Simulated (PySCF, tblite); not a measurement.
# C18H18O4: electronic excitations, NMR shifts

Aim: compute the electronic excitations, NMR shifts of C18H18O4 (`CO[C@H]1O[C@@H](O[C@@H]2O[C@H](C)c3ccccc32)c2ccccc21`).

Programs: tblite 0.8.0 and PySCF 2.14.0, with routines of our own; each step states its level. All values are computed. Atoms count from 0.

### 1 The starting structure

40 atoms, charge 0, multiplicity 1; geometry from: force field, distance geometry or constructed start.

### 2 Relaxing the molecule with GFN2-xTB

Job settings and geometry (Å):

```
{"job": {"kind": "relax", "xc": "GFN2-xTB", "basis": "xTB"}, "charge": 0, "multiplicity": 1}
C      3.060200     2.698800     0.210500
O      2.962700     1.464500    -0.480300
C      3.082900     0.357700     0.417100
O      1.954600     0.279400     1.310700
C      1.035700    -0.735700     0.851400
O     -0.060600    -0.172300     0.149600
C     -0.921100     0.508700     1.037000
O     -1.692300    -0.419100     1.835400
C     -3.028700    -0.541500     1.284300
C     -3.158100    -1.867700     0.554700
C     -3.178200     0.641000     0.390000
C     -4.301300     1.132800    -0.253100
C     -4.157200     2.264400    -1.057900
C     -2.897400     2.873300    -1.222500
C     -1.779300     2.369900    -0.563900
C     -1.940000     1.251900     0.251500
C      1.838700    -1.555900    -0.099100
C      1.526000    -2.767600    -0.707700
C      2.459400    -3.321600    -1.579800
C      3.677500    -2.668500    -1.840500
C      3.967700    -1.445400    -1.229400
C      3.037400    -0.909600    -0.357900
H      2.225000     2.824800     0.917100
H      4.004200     2.776700     0.742400
H      3.002700     3.508000    -0.525300
H      3.992100     0.423800     1.010500
H      0.714000    -1.338200     1.701700
H     -0.385900     1.187400     1.713900
H     -3.735900    -0.487900     2.118700
H     -2.415600    -1.951600    -0.249000
H     -4.148400    -1.992800     0.117600
H     -2.967300    -2.696400     1.241300
H     -5.268100     0.658100    -0.142200
H     -5.015400     2.668500    -1.580300
H     -2.799300     3.746300    -1.866700
H     -0.800100     2.823100    -0.698000
H      0.577100    -3.255300    -0.521000
H      2.240800    -4.264100    -2.078800
H      4.386600    -3.115900    -2.536900
H      4.894600    -0.928100    -1.443400
```

Launch:

```
$ OMP_NUM_THREADS=1 python large_run.py task.json out
```

This one command runs all jobs of the session in turn.

The log of the run:

```text
step      E/eV     max force
  0   -1741.33810    1.348
  1   -1741.47168    0.524
  2   -1741.51179    0.356
  3   -1741.52875    0.256
  4   -1741.54072    0.178
  5   -1741.54814    0.143
  6   -1741.55419    0.144
  7   -1741.55686    0.096
  8   -1741.55823    0.082
  9   -1741.55916    0.073
 10   -1741.55983    0.060
 11   -1741.56023    0.032
 12   -1741.56050    0.031
 13   -1741.56076    0.033
 14   -1741.56101    0.034
 15   -1741.56126    0.036
 16   -1741.56154    0.037
 17   -1741.56191    0.041
 18   -1741.56241    0.057
 19   -1741.56297    0.052
 20   -1741.56345    0.033
 21   -1741.56376    0.028
 22   -1741.56397    0.025
 23   -1741.56415    0.027
 24   -1741.56433    0.023
 25   -1741.56450    0.024
 26   -1741.56467    0.020
```

Relaxation path:

```csv
step,energy from step 0 (eV),largest force (eV/Å)
0,0.0000,1.3481
1,-0.1336,0.5247
2,-0.1737,0.3553
3,-0.1907,0.2561
4,-0.2026,0.1789
5,-0.2100,0.1437
6,-0.2161,0.1439
7,-0.2188,0.0963
8,-0.2201,0.0815
9,-0.2211,0.0732
10,-0.2217,0.0604
11,-0.2221,0.0318
13,-0.2227,0.0334
14,-0.2229,0.0338
15,-0.2232,0.0359
16,-0.2234,0.0365
18,-0.2243,0.0573
19,-0.2249,0.0517
20,-0.2254,0.0334
22,-0.2259,0.0245
23,-0.2260,0.0275
24,-0.2262,0.0232
25,-0.2264,0.0235
26,-0.2266,0.0199
```

Distances of close pairs at the start and the end, largest changes first:

```csv
bond,before (Å),after (Å),change (Å)
C6–O7,1.447,1.407,-0.040
O1–C2,1.430,1.394,-0.036
O3–C4,1.444,1.417,-0.028
C12–C13,1.409,1.387,-0.022
C2–O3,1.441,1.420,-0.022
C18–C19,1.407,1.387,-0.020
C2–H25,1.088,1.107,+0.019
O7–C8,1.451,1.432,-0.019
```

The end geometry stands in the next job.

### 3 Vibrational analysis with GFN2-xTB

Job settings and geometry (Å):

```
{"job": {"kind": "ir", "xc": "GFN2-xTB", "basis": "xTB"}, "charge": 0, "multiplicity": 1}
C      3.042731     2.692064     0.211316
O      2.978357     1.441660    -0.438609
C      3.059059     0.352105     0.427135
O      1.950501     0.246257     1.307476
C      1.041637    -0.741576     0.854767
O     -0.064761    -0.188188     0.196978
C     -0.935778     0.511006     1.062253
O     -1.698451    -0.359485     1.861835
C     -3.005337    -0.531487     1.302600
C     -3.131958    -1.852384     0.541107
C     -3.171629     0.647131     0.387345
C     -4.286192     1.124179    -0.271392
C     -4.140177     2.245918    -1.074729
C     -2.905493     2.858184    -1.226761
C     -1.781565     2.367282    -0.577379
C     -1.937591     1.265100     0.235324
C      1.831755    -1.571976    -0.115938
C      1.525418    -2.769380    -0.727365
C      2.460864    -3.312622    -1.596508
C      3.657454    -2.661203    -1.855165
C      3.955357    -1.448529    -1.249782
C      3.031020    -0.922495    -0.371562
H      2.219022     2.808181     0.921060
H      3.993066     2.805720     0.747804
H      2.971012     3.442672    -0.572644
H      3.953164     0.450167     1.072509
H      0.702902    -1.295560     1.745034
H     -0.337788     1.146421     1.733391
H     -3.708239    -0.515709     2.145034
H     -2.403975    -1.875034    -0.266434
H     -4.132078    -1.939185     0.124489
H     -2.948060    -2.687828     1.211468
H     -5.245859     0.641423    -0.160848
H     -5.001552     2.647933    -1.587520
H     -2.817572     3.727130    -1.861712
H     -0.814986     2.828981    -0.701849
H      0.587007    -3.264112    -0.532804
H      2.252261    -4.254632    -2.081855
H      4.367460    -3.103185    -2.538581
H      4.878995    -0.931128    -1.457613
```

The log of the run:

```text
mode    cm-1     km/mol
  1      18.3      0.40
  2      23.0      0.02
  3      36.3      0.53
  4      50.6      0.55
  5      80.2      2.72
  6      92.6      5.66
  7     102.6      0.60
  8     114.5      2.35
  9     127.3      0.38
 10     163.7      0.39
 11     179.7      0.58
 12     193.5      1.00
 13     202.2      0.34
 14     231.2      2.10
 15     289.3      1.50
 16     307.1      1.75
 17     334.0      0.63
 18     343.8      0.34
 19     370.6      8.14
 20     407.9      1.60
 21     428.2      1.22
 22     462.7      1.31
 23     483.9      1.05
 24     517.4      3.37
 25     519.9      3.95
 26     528.5      2.27
 27     549.6      2.54
 28     565.7     16.68
 29     575.4      1.29
 30     610.9      2.64
 31     622.1      2.69
 32     697.0      0.42
 33     705.9      4.10
 34     716.9      5.18
 35     734.8      3.81
 36     773.8     36.30
 37     776.5     27.20
 38     804.3      4.23
 39     849.5     15.77
 40     875.1      5.92
 41     883.6      0.15
 42     884.2      0.23
 43     891.7      5.92
 44     910.2      2.52
 45     913.8      1.98
 46     921.4      7.55
 47     928.4      1.08
 48     928.6      0.35
 49     949.6     52.16
 50     959.1    472.75
 51     991.1     69.52
 52     997.1      6.77
 53    1009.6     65.31
 54    1030.0     59.96
 55    1049.8    150.98
 56    1070.6      0.48
 57    1072.3      3.13
 58    1080.2     25.18
 59    1088.0     44.15
 60    1090.5    110.28
 61    1110.1     10.90
 62    1115.4      3.10
 63    1131.6      6.73
 64    1155.0     12.70
 65    1174.3      2.68
 66    1175.6      1.03
 67    1176.5      0.37
 68    1179.7      0.61
 69    1209.0     16.29
 70    1217.4      3.06
 71    1220.1     11.26
 72    1223.8     28.42
 73    1260.7      2.99
 74    1266.3      1.43
 75    1278.9     27.17
 76    1285.5     34.88
 77    1290.5      2.48
 78    1298.8      5.70
 79    1316.6      3.02
 80    1326.4     13.95
 81    1351.1      6.56
 82    1353.9      8.51
 83    1387.8      5.84
 84    1392.9      0.35
 85    1455.7      0.21
 86    1456.5      1.28
 87    1457.4      1.71
 88    1458.2      0.23
 89    1459.9      3.89
 90    1475.0      2.94
 91    1485.0      3.40
 92    1488.9      4.68
 93    1606.4      0.43
 94    1607.9      0.80
 95    1613.4      1.41
 96    1615.3      3.32
 97    2790.5     82.11
 98    2856.3     39.99
 99    2868.0     44.02
100    2897.9     44.62
101    2905.3     53.09
102    2953.9     34.51
103    3029.0     18.53
104    3040.7     18.51
105    3043.6     25.55
106    3045.1     21.07
107    3078.1      2.48
108    3080.3      2.12
109    3085.0     25.16
110    3089.2     27.90
111    3093.5     55.97
112    3099.9     36.94
113    3103.4     16.86
114    3105.0     22.91
```

Which atoms move in the most intense modes:

```csv
cm⁻¹,km/mol,atoms
959,472.8,"C2 33 %, O3 22 %, C4 13 %"
991,69.5,"C2 28 %, C6 16 %, H24 12 %, O1 11 %"
1010,65.3,"C6 17 %, O5 11 %, C4 11 %, O3 10 %"
1030,60.0,"C6 21 %, H31 15 %, O5 13 %, H28 10 %"
1050,151.0,"C4 34 %, O5 28 %"
1090,110.3,"O1 36 %, C0 20 %"
2790,82.1,H25 94 %
3094,56.0,"H33 41 %, H34 25 %, H32 16 %"
```

### 4 Electronic excitations: TDA BHandHLYP/6-31G*

Settings changed since step 3:

```diff
@@ -1,2 +1,2 @@
-{"job": {"kind": "ir", "xc": "GFN2-xTB", "basis": "xTB"}, "charge": 0, "multiplicity": 1}
+{"job": {"kind": "uv", "basis": "6-31G*", "grid": 1, "kgrid": 0, "vcut": 1.5, "nstates": 8, "ntriplets": 3, "tda": true, "delta": ["ip_vertical", "ea_vertical", "triplet_vertical"], "pop": true, "xc": "BHandHLYP"}, "charge": 0, "multiplicity": 1}
 C      3.042731     2.692064     0.211316
```

Method: TDA BHandHLYP/6-31G*, vertical, gas phase, core orbitals frozen in the response, virtual orbitals cut by energy.

The log of the run:

```text
start: PBE on a coarse grid of 33016 points
cycle   1  E = -996.2893567422  dE =  3.633e+00  |g| = 1.282e+00  |ddm| = 6.790e+00
cycle   2  E = -995.6704918736  dE =  6.189e-01  |g| = 2.186e+00  |ddm| = 3.798e+00
cycle   3  E = -996.6306031077  dE = -9.601e-01  |g| = 2.703e-01  |ddm| = 2.654e+00
cycle   4  E = -996.6447503150  dE = -1.415e-02  |g| = 1.064e-01  |ddm| = 3.789e-01
cycle   5  E = -996.6468658213  dE = -2.116e-03  |g| = 4.940e-02  |ddm| = 1.687e-01
cycle   6  E = -996.6474487662  dE = -5.829e-04  |g| = 1.593e-02  |ddm| = 6.648e-02
cycle   7  E = -996.6475135754  dE = -6.481e-05  |g| = 5.736e-03  |ddm| = 2.258e-02
final grid: 143839 points
cycle   8  E = -997.0425646345  dE = -3.714e-02  |g| = 1.330e-01  |ddm| = 1.197e+00
cycle   9  E = -997.0431746135  dE = -6.100e-04  |g| = 1.273e-01  |ddm| = 2.217e-01
cycle  10  E = -997.0462149363  dE = -3.040e-03  |g| = 1.330e-02  |ddm| = 1.044e-01
cycle  11  E = -997.0462478584  dE = -3.292e-05  |g| = 5.710e-03  |ddm| = 1.749e-02
cycle  12  E = -997.0462555665  dE = -7.708e-06  |g| = 1.692e-03  |ddm| = 7.011e-03
cycle  13  E = -997.0462557458  dE = -1.793e-07  |g| = 3.127e-04  |ddm| = 2.265e-03
cycle  14  E = -997.0462569873  dE = -1.242e-06  |g| = 9.640e-05  |ddm| = 5.340e-04
converged SCF energy = -997.0462569873

Static polarisability (au): isotropic 178.182, principal 131.743 188.480 214.323

Singlet excitations
state   eV       nm        f      main configurations
  1   5.8199    213.0   0.00930   H->L+2 0.26, H->L 0.24, H-1->L+3 0.11
  2   5.8445    212.1   0.00188   H-1->L+1 0.28, H-2->L 0.16, H-3->L+1 0.12
  3   6.4986    190.8   0.02567   H-1->L 0.16, H->L+3 0.15, H->L 0.14
  4   6.5574    189.1   0.00122   H-2->L+1 0.23, H-1->L+2 0.18, H-3->L 0.17
  5   7.5787    163.6   0.76985   H->L 0.49, H-2->L+2 0.09
  6   7.6770    161.5   0.28007   H->L+1 0.38, H-1->L 0.29, H->L+2 0.13
  7   7.7117    160.8   0.13196   H->L+1 0.47, H->L+2 0.18, H-1->L 0.10
  8   7.8185    158.6   0.30069   H-2->L 0.32, H->L+3 0.16, H-3->L 0.15

Triplet excitations (Tamm-Dancoff, eV): 4.0476 4.0568 4.9119
```

Wall time 5.9 min (1 thread of Arm Neoverse N1, shared host); peak memory 0.68 GiB.

Warnings kept with the result: ip_vertical: open-shell SCF did not converge; triplet_vertical: open-shell SCF did not converge.

Frontier orbitals and where they lie:

```csv
orbital,eV,atoms
HOMO−4,-9.02,"O7 35 %, O1 17 %, O5 16 %"
HOMO−3,-8.01,"C20 20 %, C17 20 %, C19 10 %"
HOMO−2,-7.94,"C18 19 %, C21 17 %, C17 11 %"
HOMO−1,-7.86,"C19 16 %, C16 16 %, C11 12 %"
HOMO,-7.66,"C13 23 %, C10 22 %, C15 16 %"
LUMO,1.00,"C19 14 %, C12 13 %, C16 13 %"
LUMO+1,1.09,"C20 25 %, C17 23 %, C18 20 %"
LUMO+2,1.20,"C11 20 %, C14 19 %, C13 14 %"
LUMO+3,1.39,"C13 17 %, C12 16 %, C10 15 %"
```

With each of the 8 states as a Gaussian band of 0.4 eV half-width at 1/e, the curve within the window shown has maxima at 191 nm (ε 1,100), 162 nm (ε 57,000) L/(mol cm). Beyond the last state computed it falls off for lack of states. The curve at chosen wavelengths:

(nm, ε (L/mol/cm)): (153, 17235), (156, 33576), (160, 53256), (163, 56531), (166, 48153), (170, 28589), (173, 15755), (177, 5730), (180, 2545), (183, 1389), (187, 1118), (190, 1138), (193, 1111), (197, 960), (200, 817), (203, 697), (207, 598), (210, 556), (213, 517), (217, 448), (220, 380), (224, 279), (227, 207), (230, 146), (234, 84), (237, 53)

Leading natural transition orbitals of singlet state 5: the hole lies on C15 18 %; C10, C12 about 13 % each; C13 10 %; the particle on C16, C19 about 17 % each; C17 10 %; C20 7 %.

Leading natural transition orbitals of singlet state 1: the hole lies on C10, C13 about 25 % each; C12, C15 about 15 % each; the particle on C11, C14 about 22 % each; C12, C15 about 14 % each.

Further results of this job:

```csv
property,computed
dipole moment (D),0.57
polarisability (Å³),26.40
HOMO–LUMO gap (eV),8.66
−ε(HOMO) (eV),7.66
```

The fields below are evaluated on a grid from the run's orbitals.

Frontier orbitals at BHandHLYP/6-31G*, with the share of their density that lies nearest to each atom:

```csv
orbital,energy (eV),lies on
HOMO,-7.66,"C10, C13 about 20 % each; C12, C15 about 15 % each"
LUMO,1.00,"4 C atoms about 11 % each; C11, C14 about 8 % each"
```

ELF in a plane through or near 9 of the atoms.

Ten even steps from '0' (0.00) to '9' (1.00):
```
0000000000000000000000000000
0000000000000000000000000000
0000000001320000000000000000
0000000116971000000000000000
0000000247971000000000000000
0000000024342003632100000000
0000000375720005655421000000
0000000167730000277201200000
0000320154100420434304410000
0001553546102882638676530000
0000356727532773147475884000
0000156354260583003533997000
0000133018840000553100251000
0000023465387006995893000000
0000002444899302665999000000
0000000100398100011473000000
0000000000010000000000000000
0000000000000000000000000000
0000000000000000000000000000
0000000000000000000000000000
```
The map spans 15.9 Å across and 13.4 Å up, centred on the molecule. Atoms in the plane (x, y in Å): O1 (-2.5, 2.2), O5 (0.0, -0.2), C10 (3.3, -0.2), C15 (2.2, 0.7), C16 (-2.2, -1.0), C21 (-3.2, -0.1), H29 (1.8, -2.4), H30 (3.5, -2.9), H36 (-1.4, -3.0).

log10 of the density (e/Å³) in the same plane.

Ten even steps from ' ' (-4.0) to '@' (1.6):
```
                                                        
                  ......                                
              ::----==--::..                            
            ..--==++**++==::                            
            ::==++####**==--..::::::::....              
            ::==**####**++--::--======----::..          
            ::++##%%##++==::--==++**++++==----::        
        ..::--++##%%##++--::--==++##**++======--::      
      ::--====++****++====++++++**%%##**++++++==::..    
    ..--==++**######++++**####****##########**++--..    
    ..--==++**##@@##******%%%%**++**##@@####**++==::    
      ::==++******##%%**++****++==++******++**++==::    
      ::--==++++++####**========++****++++====--::..    
      ..--====++**####**++----==**######**==::..        
        ..--==++++****##++--::==++****##**==::          
          ..::--==========::..::--========--..          
            ..::::::::::::..  ..::------::..            
                                                        
                                                        
                                                        
```
The map spans 15.9 Å across and 13.4 Å up, centred on the molecule. Atoms in the plane (x, y in Å): O1 (-2.5, 2.2), O5 (0.0, -0.2), C10 (3.3, -0.2), C15 (2.2, 0.7), C16 (-2.2, -1.0), C21 (-3.2, -0.1), H29 (1.8, -2.4), H30 (3.5, -2.9), H36 (-1.4, -3.0).

On the surface of density 0.002 e/bohr³ the electrostatic potential runs from -1.65 V near O1 to 0.88 V near H32.

(Continued in part 2 of 2.)
